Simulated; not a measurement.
# Na2CO3: one candidate structure, part 2 of 2

Where does Na2CO3 go from the start given, CsAu3S2 type (P-3m1, No. 164)?

DFT PBE, scalar-relativistic, plane waves, PAW. The steps go on from the part before.

### Step 4. A loose first relaxation (candidate A)

input.yaml reads:

```yaml
crystal:
  lattice:
    - [4.770833523, 0.0, 0.0]
    - [-2.3854167615, 4.1316630282, 0.0]
    - [0.0, 0.0, 3.6083325027]
  atoms:
    - { symbol: Na, position: [0.6666666667, 0.3333333333, 0.5] }
    - { symbol: Na, position: [0.3333333333, 0.6666666667, 0.5] }
    - { symbol: C, position: [0.0, 0.0, 0.5] }
    - { symbol: O, position: [0.5, 0.0, 0.0] }
    - { symbol: O, position: [0.0, 0.5, 0.0] }
    - { symbol: O, position: [0.5, 0.5, 0.0] }
basis:
  ecutwfc: 420
kpoints:
  mp_grid: { grid: [6, 6, 6] }
hamiltonian:
  xc: pbe
scf:
  occupations: { method: gaussian, width: 0.1 }
  lower_state_search: "off"
output:
  forces: true
  stress: true
  eigenvalues: true
relax:
  adjacent_minimum: "off"
  f_tol: 0.04
  max_steps: 70
  cell: { stress_tol: 0.4 }
```

Run with:

```sh
dft run input.yaml --threads 1 --pin off --max-ram 2560MiB --backend cpu --events-out ev --progress --plain --runs-dir out
```

The program printed (excerpt; [...] marks lines left out):

```text
Warning: RAYON_NUM_THREADS=1 ignored (pool sized by the plan → 1); use --threads N
[...]
Pseudopotentials: kind: paw
Pseudopotential: Na, paw, valence charge 9, recommended cutoff 420 eV (normal), Na.paw
Pseudopotential: C, paw, valence charge 4, recommended cutoff 420 eV (normal), C.paw
Pseudopotential: O, paw, valence charge 6, recommended cutoff 420 eV (normal), O.paw
Functional definition: PBE
[...]
Crystal: 6 atoms, lattice volume = 71.126 Å³
Basis set: ecut = 420 eV, 1327 PW (Γ), exchange–correlation on 64×64×50 points (8 copies of the dense FFT grid, shifted against one another)
Bands: 26, of which v1, the nominal top of the filled ones, is band 20 counted from 1 (19 counted from 0)
Symmetry: 24 space group operations
Space group: P6/mmm (ITA 191), of the structure as read, at distance tolerance 4.1e-5 Å
k-points: 28 of 216
[...]
  atom   6  O      0.00000000    -0.00000000     0.00000000
[...]
--- Stress (GPa, compression-positive) ---
       -0.124843       0.000000       0.000000
        0.000000      -0.124843       0.000000
        0.000000       0.000000      -0.074208
  P = ⅓ Tr σ = -0.1080 GPa (-1.080 kbar)
--- Band table (eV; the first three rows and the last of 28) ---
[... band rows left out ...]
[...]
--- Relaxed structure (1 steps of the walk, 1 accepted, 1 SCFs on fresh bases) ---
  F+E_penalty+E_count = -4911.58922465 eV   max|allowed force component| = 3.012e-20 eV/Å   (the final SCF, on the basis selected at the relaxed cell)
  cell:  # Å, volume = 71.1256 Å³
    - [4.770833523032095, 0.0, 0.0]
    - [-2.3854167615160473, 4.1316630281722055, 0.0]
    - [0.0, 0.0, 3.6083325027]
  atoms:
    - { symbol: Na, position: [0.6666666666666667, 0.3333333333333333, 0.5] }
    - { symbol: Na, position: [0.3333333333333333, 0.6666666666666667, 0.5] }
    - { symbol: C, position: [0.0, 0.0, 0.5] }
    - { symbol: O, position: [0.5, 0.0, 0.0] }
    - { symbol: O, position: [0.0, 0.5, 0.0] }
    - { symbol: O, position: [0.5, 0.5, 0.0] }
```

Wall time 6.3 s (1 thread of Arm Neoverse V1, shared host); peak memory 0.34 GiB.

Relaxation path:

| step | E - E(step 1) (eV/cell) | largest force component (eV/Å) | pressure (GPa) | volume (Å³) |
| --- | --- | --- | --- | --- |
| 1 | 0.0000 | 0.0000 | -0.11 | 71.13 |
| 2 | 0.0000 | 0.0000 | -0.11 | 71.13 |

Step 1 is the start. Step 2 repeats the geometry before it on a plane-wave basis chosen anew for that cell, so its energy need not be comparable with the rows above.

|  | before | after | change |
| --- | --- | --- | --- |
| a (Å) | 4.771 | 4.771 | 0.0 % |
| b (Å) | 4.771 | 4.771 | 0.0 % |
| c (Å) | 3.608 | 3.608 | 0.0 % |
| volume (Å³/atom) | 11.85 | 11.85 | 0.0 % |
| shortest distance (Å) | 2.270 | 2.270 | 0.0 % |
| space group (0.01 Å) | P6/mmm | P6/mmm | same |

The run keeps the 24 symmetry operations of the start, so it could not have lowered the symmetry.

### Step 5. Relaxing cell and atoms (candidate A)

Edit input.yaml of step 4 so:

```diff
@@ -15,3 +15,3 @@
 kpoints:
-  mp_grid: { grid: [6, 6, 6] }
+  mp_grid: { grid: [12, 12, 10] }
 hamiltonian:
@@ -20,3 +20,2 @@
   occupations: { method: gaussian, width: 0.1 }
-  lower_state_search: "off"
 output:
@@ -27,4 +26,4 @@
   adjacent_minimum: "off"
-  f_tol: 0.04
-  max_steps: 70
-  cell: { stress_tol: 0.4 }
+  f_tol: 0.01
+  max_steps: 80
+  cell: { stress_tol: 0.05 }
```

Run with:

```sh
dft run input.yaml --threads 1 --pin off --max-ram 2560MiB --backend cpu --events-out ev --progress --plain --runs-dir out
```

The program printed (excerpt; [...] marks lines left out):

```text
Warning: RAYON_NUM_THREADS=1 ignored (pool sized by the plan → 1); use --threads N
[...]
[... 5 set-up lines as earlier in the session ...]
[...]
Crystal: 6 atoms, lattice volume = 71.126 Å³
Basis set: ecut = 420 eV, 1327 PW (Γ), exchange–correlation on 64×64×50 points (8 copies of the dense FFT grid, shifted against one another)
Bands: 26, of which v1, the nominal top of the filled ones, is band 20 counted from 1 (19 counted from 0)
[... 2 set-up lines as earlier in the session ...]
k-points: 114 of 1440
[...]
        0.048688      -0.000000      -0.000000
       -0.000000       0.048688      -0.000000
       -0.000000      -0.000000       0.003942
  P = ⅓ Tr σ = 0.0338 GPa (0.338 kbar)
--- Band table (eV; the first three rows and the last of 114) ---
[... band rows left out ...]
[...]
--- Relaxed structure (3 steps of the walk, 3 accepted, 1 SCFs on fresh bases) ---
  F+E_penalty+E_count = -4911.57805602 eV   max|allowed force component| = 8.192e-19 eV/Å   (the final SCF, on the basis selected at the relaxed cell)
  cell:  # Å, volume = 71.2102 Å³
    - [4.786157104150036, 0.0, 0.0]
    - [-2.393078552075018, 4.144933638697295, 0.0]
    - [0.0, 0.0, 3.5895326703603785]
  atoms:
    - { symbol: Na, position: [0.6666666666666667, 0.3333333333333333, 0.5] }
    - { symbol: Na, position: [0.3333333333333333, 0.6666666666666667, 0.5] }
    - { symbol: C, position: [-2.863609080570272e-35, 1.5335654744094726e-35, 0.5] }
    - { symbol: O, position: [0.5, 8.780572769046331e-36, 0.0] }
    - { symbol: O, position: [5.551115123125783e-17, 0.5000000000000001, 0.0] }
    - { symbol: O, position: [0.5, 0.5000000000000001, 0.0] }
```

Run time: 44 s. Hardware: 1 thread of Arm Neoverse V1, shared host; peak memory 0.44 GiB.

The steps of the relaxation:

```csv
step,E - E(step 1) (eV/cell),largest force component (eV/Å),pressure (GPa),volume (Å³)
1,0.0000,0.0000,-0.07,71.13
2,-0.0004,0.0000,-0.06,71.19
3,-0.0008,0.0000,0.03,71.21
4,-0.0008,0.0000,0.03,71.21
```

Step 1 is the start. Step 4 repeats the geometry before it on a plane-wave basis chosen anew for that cell, so its energy need not be comparable with the rows above.

|  | before | after | change |
| --- | --- | --- | --- |
| a (Å) | 4.771 | 4.786 | +0.3 % |
| b (Å) | 4.771 | 4.786 | +0.3 % |
| c (Å) | 3.608 | 3.590 | -0.5 % |
| volume (Å³/atom) | 11.85 | 11.87 | +0.1 % |
| shortest distance (Å) | 2.270 | 2.265 | -0.2 % |
| space group (0.01 Å) | P6/mmm | P6/mmm | same |

The run keeps the 24 symmetry operations of the start, so it could not have lowered the symmetry.

### Step 6. Changed: n_extra_bands 2

Edit input.yaml of step 5 so:

```diff
@@ -20,6 +20,7 @@
   occupations: { method: gaussian, width: 0.1 }
+  n_extra_bands: 2
 output:
   forces: true
+  eigenvalues: true
   stress: true
-  eigenvalues: true
 relax:
```

Run with:

```sh
dft run input.yaml --threads 1 --pin off --max-ram 2560MiB --backend cpu --events-out ev --progress --plain --runs-dir out
```

The program printed (excerpt; [...] marks lines left out):

```text
Warning: RAYON_NUM_THREADS=1 ignored (pool sized by the plan → 1); use --threads N
scf.n_extra_bands = 2 over 20 filled bands (N_el = 40.0): the run solves 22 bands
[...]
[... 5 set-up lines as earlier in the session ...]
[...]
Crystal: 6 atoms, lattice volume = 71.126 Å³
Basis set: ecut = 420 eV, 1327 PW (Γ), exchange–correlation on 64×64×50 points (8 copies of the dense FFT grid, shifted against one another)
Bands: 22, of which v1, the nominal top of the filled ones, is band 20 counted from 1 (19 counted from 0)
[... 2 set-up lines as earlier in the session ...]
[...]
        0.048984      -0.000000       0.000000
       -0.000000       0.048984      -0.000000
        0.000000      -0.000000       0.002663
  P = ⅓ Tr σ = 0.0335 GPa (0.335 kbar)
--- Band table (eV; the first three rows and the last of 114) ---
[... band rows left out ...]
[...]
--- Relaxed structure (3 steps of the walk, 3 accepted, 1 SCFs on fresh bases) ---
  F+E_penalty+E_count = -4911.57805579 eV   max|allowed force component| = 1.422e-18 eV/Å   (the final SCF, on the basis selected at the relaxed cell)
  cell:  # Å, volume = 71.2100 Å³
    - [4.7861201038093135, 0.0, 0.0]
    - [-2.3930600519046568, 4.14490159546228, 0.0]
    - [0.0, 0.0, 3.5895764354542354]
  atoms:
    - { symbol: Na, position: [0.6666666666666666, 0.3333333333333333, 0.5] }
    - { symbol: Na, position: [0.3333333333333333, 0.6666666666666667, 0.5] }
    - { symbol: C, position: [-5.653438933838627e-35, -2.52087411756491e-35, 0.5] }
    - { symbol: O, position: [0.49999999999999994, -2.4480398733977055e-35, 0.0] }
    - { symbol: O, position: [2.7755575615628914e-17, 0.5, 0.0] }
    - { symbol: O, position: [0.5, 0.5, 0.0] }
```

Run time: 39 s. Hardware: 1 thread of Arm Neoverse V1, shared host; peak memory 0.42 GiB.

```
    run     ending  energy change  pressure (GPa)  gap (eV)  force (eV/Å)  cycles  time
 step 5  converged              0             0.0      0.00          0.00       -  44 s
variant  converged   0.0 meV/atom             0.0      0.00          0.00       -  39 s
```

Energy and cycle count are those of the reference, so the change (band count) left the result and the number of cycles as they were.

### Step 7. Results

The summary covers parts 1 to 2. Changes of volume or cell count from the first structure of part 1.

Formation energies count from the elements, computed with the same settings in runs not shown here.

Rows marked E are candidates relaxed earlier by the same steps.

| candidate | start | space group at the end | atoms | volume (Å³/atom) | energy above the lowest (meV/atom) | gap on the mesh (eV) | formation energy (eV/atom) |
| --- | --- | --- | --- | --- | --- | --- | --- |
| A | CsAu3S2 type (P-3m1, No. 164) | P6/mmm | 6 | 11.87 | 0.0 | 0.00 | +1.186 |
| E1 | ScCo3B2 type (P6/mmm, No. 191) | P6/mmm | 6 | 11.88 | 0.0 | 0.00 | +1.186 |

A and E1 end within 0.1 meV/atom of each other in the same space group, most likely the same structure. The ranking holds among these candidates alone. Candidate A ended in another space group than at the start: P-3m1 to P6/mmm. The lowest formation energy here, +1.19 eV/atom, is positive, so the elements lie lower than the structures tried; another structure of the compound can lie lower. Spin polarisation is off in the runs that give these values; a magnetic solution could lie lower.
